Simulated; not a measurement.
# CH4BCl: interaction energy of a dimer with the counterpoise correction

Wanted for CH4BCl: the interaction energy of a dimer with the counterpoise correction. SMILES: CBCl.

Program: the Python package of the program. Level of theory: B3LYP/def2-SVP. These are calculated values, not measurements.

## Step 1: Starting point

Bond lengths: C1–B2 1.520 Å, B2–Cl3 1.826 Å, C1–H4 1.054 Å, C1–H5 1.157 Å, C1–H6 1.144 Å, B2–H7 1.201 Å. Angles: C1–B2–Cl3 118.8°, C1–B2–H7 121.5°, Cl3–B2–H7 119.7°, B2–C1–H4 111.3°, B2–C1–H5 111.5°, B2–C1–H6 112.7°, H4–C1–H5 106.5°, H4–C1–H6 109.3°, H5–C1–H6 105.2°.

The script holds or builds the structure itself.

## Step 2: Script

The input, dimer_ch4bcl.py:

```python
from dataclasses import dataclass

import dft as az


@dataclass(frozen=True)
class Settings:
    basis_set: str = "def2-SVP"
    xc: str = "B3LYP"


settings = Settings()

FIRST = [
    ("C", (-0.5974, 0.3274, -0.1189)),
    ("B", (0.7604, -0.343, 0.0095)),
    ("Cl", (1.0498, -1.4847, 1.4047)),
    ("H", (-1.3669, -0.3849, -0.23)),
    ("H", (-0.6467, 1.0117, -1.05)),
    ("H", (-0.8388, 1.0094, 0.7667)),
    ("H", (1.6399, -0.136, -0.7821)),
]
SECOND = [
    ("C", (-3.5216, 0.0351, 0.2396)),
    ("B", (-4.3728, 1.2608, 0.5266)),
    ("Cl", (-3.5741, 2.9027, 0.5435)),
    ("H", (-3.076, 0.0934, -0.7143)),
    ("H", (-4.1546, -0.9328, 0.2475)),
    ("H", (-2.709, -0.1325, 1.0266)),
    ("H", (-5.551, 1.1702, 0.7426)),
]

def energy(atoms, ghosts=()):
    molecule = az.Crystal.molecule()
    for symbol, xyz in atoms:
        molecule = molecule.atom(symbol, xyz)
    calc = (
        molecule.calculation()
        .basis(gaussian=settings.basis_set)
        .functional(settings.xc)
    )
    deck = calc.input()
    if ghosts:
        deck = deck.set(az.key.basis.gaussian.ghost_atoms, [{"symbol": s, "position_ang": list(xyz)} for s, xyz in ghosts])
    return az.Session.from_dict(deck).plan().execute().report["free_energy_ev"]


def main() -> None:
    both = energy(FIRST + SECOND)
    alone = energy(FIRST) + energy(SECOND)
    ghosted = energy(FIRST, SECOND) + energy(SECOND, FIRST)
    print(f"dimer {both:.6f} eV")
    print(f"interaction, uncorrected   {96.485332 * (both - alone):8.3f} kJ/mol")
    print(f"interaction, counterpoise  {96.485332 * (both - ghosted):8.3f} kJ/mol")
    print(f"basis-set superposition    {96.485332 * (alone - ghosted):8.3f} kJ/mol")


if __name__ == "__main__":
    main()
```

## Step 3: Launch

On the command line:

```bash
python dimer_ch4bcl.py
```

The program printed:

```text
dimer -28594.428999 eV
interaction, uncorrected     36.136 kJ/mol
interaction, counterpoise    41.725 kJ/mol
basis-set superposition       5.589 kJ/mol
```

Run time: 18 s. Hardware: 1 thread of Arm Neoverse V1, shared host; peak memory 0.34 GiB.

## Step 4: Run by run

One row for each of the 5 runs:

```
run     system  ghost atoms  energy (eV)  SCF cycles  CPU time (s)
  1  C2H8B2Cl2      not set  -28594.4290          15           5.9
  2     CH4BCl      not set  -14297.4018          16           1.4
  3     CH4BCl      not set  -14297.4017          16           1.3
  4     CH4BCl  a list of 7  -14297.4229          16           5.2
  5     CH4BCl  a list of 7  -14297.4385          16           4.2
```

Totals carry meaning only in balanced differences at one level of theory.

## Step 5: Results

| quantity | value |
| --- | --- |
| interaction energy, uncorrected | 36.136 kJ/mol |
| interaction energy, counterpoise | 41.725 kJ/mol |
| runs compared | 5 |

What this shows: The pair is unbound at this geometry and level. Uncorrected it is 36.136 kJ/mol, with the counterpoise correction 41.725 kJ/mol; the difference, 5.59 kJ/mol, is the superposition error. The pose is repulsive. What to keep in mind:
- The dimer is a generated trial pose of unrelaxed monomers, not a minimum, so the figure is no binding energy, and the basis set is small.
- b3lyp holds the VWN-RPA fit, as in Gaussian; the form of ORCA and Turbomole is b3lyp5.
- This level lacks the dispersion part of the attraction (electrostatics and induction are there), which can decide the sign where the interaction is weak.
